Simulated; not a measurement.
# Te8HW4: the cost of one run

Program: an electronic-structure code. Level of theory: DFT PBE+D3(BJ), scalar-relativistic, plane waves, PAW. These are calculated values, not measurements.

5 further runs of the same task are left out: 1 that didn't finish, 4 set aside as unsound or not needed.

**1. The system as given**

The structure is hexagonal, space group P-6m2 (No. 187). Conventional cell: a = 3.510 Å, b = 3.510 Å, c = 32.000 Å, α = 90.00°, β = 90.00°, γ = 120.00°. W (site symmetry -6m2) is surrounded by 6 Te at 2.73 Å. Te (site symmetry 3m) is surrounded by 3 W at 2.73 Å.

As a file:

```cif
data_structure
_symmetry_space_group_name_H-M 'P 1'
_symmetry_Int_Tables_number 1
_cell_length_a 3.5098
_cell_length_b 3.5098
_cell_length_c 32.0000
_cell_angle_alpha 90.000
_cell_angle_beta 90.000
_cell_angle_gamma 120.000
_cell_volume 341.39
loop_
_atom_site_label
_atom_site_type_symbol
_atom_site_fract_x
_atom_site_fract_y
_atom_site_fract_z
_atom_site_occupancy
W1 W 0.00000 0.00000 0.50000 1
Te1 Te 0.33333 0.66667 0.55700 1
Te2 Te 0.33333 0.66667 0.44300 1
```

This sheet was relaxed beforehand with the same method; its gap on the mesh is 1.20 eV.

**3. The grid**

Atoms count from 1 in the order of the input.

H is moved over the surface cell; relaxed at each place: the height of the adsorbate's atoms; substrate rigid; the origin of the map has the adsorbate above Te5.

The axes are (1) position of H13 along the first surface vector, from above Te5: 6 values from 0.000 to 0.833, periodic; (2) position of H13 along the second surface vector, from above Te5: 6 values from 0.000 to 0.833, periodic.

Relaxed at each point: the height of the adsorbate's atoms; substrate rigid. Points are written as (first, second).

The two vectors of the plane (Å): (3.510, 0.000, 0.000); (-1.755, 3.040, 0.000).

(The set-up runs are not shown.)

**4. Point (0/6, 0/6) of the map's two axes**

input.yaml

```yaml
crystal:
  lattice:
    - [7.0196753453, 0.0, 0.0]
    - [-3.5098376726, 6.0792171753, 0.0]
    - [0.0, 0.0, 19.1482051904]
  atoms:
    - { symbol: W, position: [0.0, 0.0, 0.3041591908] }
    - { symbol: W, position: [0.0, 0.5, 0.3041591908] }
    - { symbol: W, position: [0.5, 0.0, 0.3041591908] }
    - { symbol: W, position: [0.5, 0.5, 0.3041591908] }
    - { symbol: Te, position: [0.1666666667, 0.3333333333, 0.3994215183] }
    - { symbol: Te, position: [0.1666666667, 0.8333333333, 0.3994215183] }
    - { symbol: Te, position: [0.6666666667, 0.3333333333, 0.3994215183] }
    - { symbol: Te, position: [0.6666666667, 0.8333333333, 0.3994215183] }
    - { symbol: Te, position: [0.1666666667, 0.3333333333, 0.2088968632] }
    - { symbol: Te, position: [0.1666666667, 0.8333333333, 0.2088968632] }
    - { symbol: Te, position: [0.6666666667, 0.3333333333, 0.2088968632] }
    - { symbol: Te, position: [0.6666666667, 0.8333333333, 0.2088968632] }
    - { symbol: H, position: [0.1666666667, 0.3333333333, 0.4882026852], spin: 1.0 }
basis:
  ecutwfc: 420
kpoints:
  mp_grid: { grid: [6, 6, 1] }
hamiltonian:
  xc: pbe
  pseudopotentials: { kind: paw, paw: { folder: soft_1 } }
  dispersion: d3bj
scf:
  occupations: { method: gaussian, width: 0.05 }
output:
  forces: true
  eigenvalues: true
  populations: true
magnetization:
  spin_polarized: true
relax:
  adjacent_minimum: "off"
  f_tol: 0.025
  max_steps: 16
  constraints:
    - { sites: [0, 1, 2, 3, 4, 5, 6, 7, 8, 9, 10, 11] }
    - { sites: [12], fix: xy }
efield:
  axis: 3
  dipole_correction: true
  ramp_width: 0.04
```

Launch:

```console
> dft run input.yaml --threads 4 --pin off --max-ram 12288MiB --backend cpu --events-out ev --progress --plain --runs-dir out
```

What time and memory should one allow on 4 threads of Arm Neoverse V2, shared host?

About 3.2 min, with a peak of 2.5 GiB.
